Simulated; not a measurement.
# SnO: from a guess to a relaxed structure, part 2 of 2

The task: take a trial cell of SnO to zero force and stress.

DFT PBE, scalar-relativistic, plane waves, PAW. The steps go on from the part before.

**4. Relaxation on the finer mesh**

The end of the coarse run is made exact in the group found at a tolerance of 0.06 Å and reduced to its primitive cell, now 2 atoms.

File input.yaml:

```yaml
crystal:
  lattice:
    - [3.4175462635, 0.0, 0.0]
    - [-1.7087731318, 2.9596818828, 0.0]
    - [0.0, 0.0, 4.0241829033]
  atoms:
    - { symbol: Sn, position: [0.0, 0.0, 0.0] }
    - { symbol: O, position: [0.0, 0.0, 0.5] }
basis:
  ecutwfc: 420
kpoints:
  mp_grid: { grid: [18, 18, 14] }
hamiltonian:
  xc: pbe
scf:
  occupations: { method: gaussian, width: 0.1 }
output:
  forces: true
  stress: true
  eigenvalues: true
relax:
  adjacent_minimum: "off"
  f_tol: 0.01
  max_steps: 80
  cell: { stress_tol: 0.05 }
```

Started as:

```
$ dft run input.yaml --threads 1 --pin off --max-ram 2560MiB --backend cpu --events-out ev --progress --plain --runs-dir out
```

Output, shortened:

```text
Warning: RAYON_NUM_THREADS=1 ignored (pool sized by the plan → 1); use --threads N
[...]
Pseudopotentials: kind: paw
Pseudopotential: Sn, paw, valence charge 14, recommended cutoff 420 eV (normal), Sn.paw
Pseudopotential: O, paw, valence charge 6, recommended cutoff 420 eV (normal), O.paw
Functional definition: PBE
[...]
Crystal: 2 atoms, lattice volume = 40.704 Å³
[...]
  F+E_penalty+E_count = -6590.23015199 eV   max|allowed force component| = 4.520e-32 eV/Å   (the final SCF, on the basis selected at the relaxed cell)
  cell:  # Å, volume = 40.8077 Å³
    - [3.421882535992442, 2.890417872174194e-11, 8.068874404660295e-20]
    - [-1.7109412680212528, 2.9634372049213216, -4.0344372023884494e-20]
    - [9.501151974122107e-20, 9.838355745880747e-33, 4.024211640439194]
  atoms:
    - { symbol: Sn, position: [4.578996002110028e-41, 4.140410863020251e-40, 5.527147875260445e-76] }
    - { symbol: O, position: [0.0, -4.1404104418597556e-40, 0.5] }
```

Wall time 19 s (1 thread of Intel Xeon 6975P-C (Granite Rapids), shared host); peak memory 0.49 GiB.

Relaxation path:

| step | E - E(step 1) (eV/cell) | largest force component (eV/Å) | pressure (GPa) | volume (Å³) |
| --- | --- | --- | --- | --- |
| 1 | 0.0000 | 0.0000 | 0.05 | 40.70 |
| 2 | 0.0004 | 0.0000 | -0.02 | 40.88 |
| 3 | 0.0002 | 0.0000 | 0.00 | 40.81 |
| 4 | 0.0000 | 0.0000 | 0.01 | 40.81 |

Step 1 is the start. Step 4 repeats the geometry before it on a plane-wave basis chosen anew for that cell, so its energy need not be comparable with the rows above.

|  | before | after | change |
| --- | --- | --- | --- |
| a (Å) | 3.418 | 3.422 | +0.1 % |
| b (Å) | 3.418 | 3.422 | +0.1 % |
| c (Å) | 4.024 | 4.024 | 0.0 % |
| volume (Å³/atom) | 20.35 | 20.40 | +0.3 % |
| shortest distance (Å) | 2.012 | 2.012 | 0.0 % |
| space group (0.01 Å) | P6/mmm | P6/mmm | same |

The run keeps the 24 symmetry operations of the start, so it could not have lowered the symmetry.

**5. Outcome**

This closing draws on all 2 parts. Changes of volume or cell count from the first structure of part 1.

| quantity | value |
| --- | --- |
| symmetry at the end (tolerance 0.05 Å) | space group P6/mmm (No. 191) |
| conventional cell | a = 3.422 Å, b = 3.422 Å, c = 4.024 Å, α = 90.00°, β = 90.00°, γ = 120.00° |
| volume | 20.40 Å³/atom |
| energy over the elements (uncorrected; H, N, O, F and Cl as molecules), grey Sn | -0.52 eV/atom |
| gap on the mesh | none (metal) |

What this shows: The space group P6/mmm (No. 191) is kept, and the volume per atom grows by 5.4 % from the first guess. A negative formation energy is needed for stability but isn't enough; other structures and compounds were not set against it here. No finished test with a distortion of lower symmetry is shown, so the end may be a saddle point. Where forces pass 15 eV/Å atoms stand far too close, the PAW spheres overlap strongly and those numbers are rough.
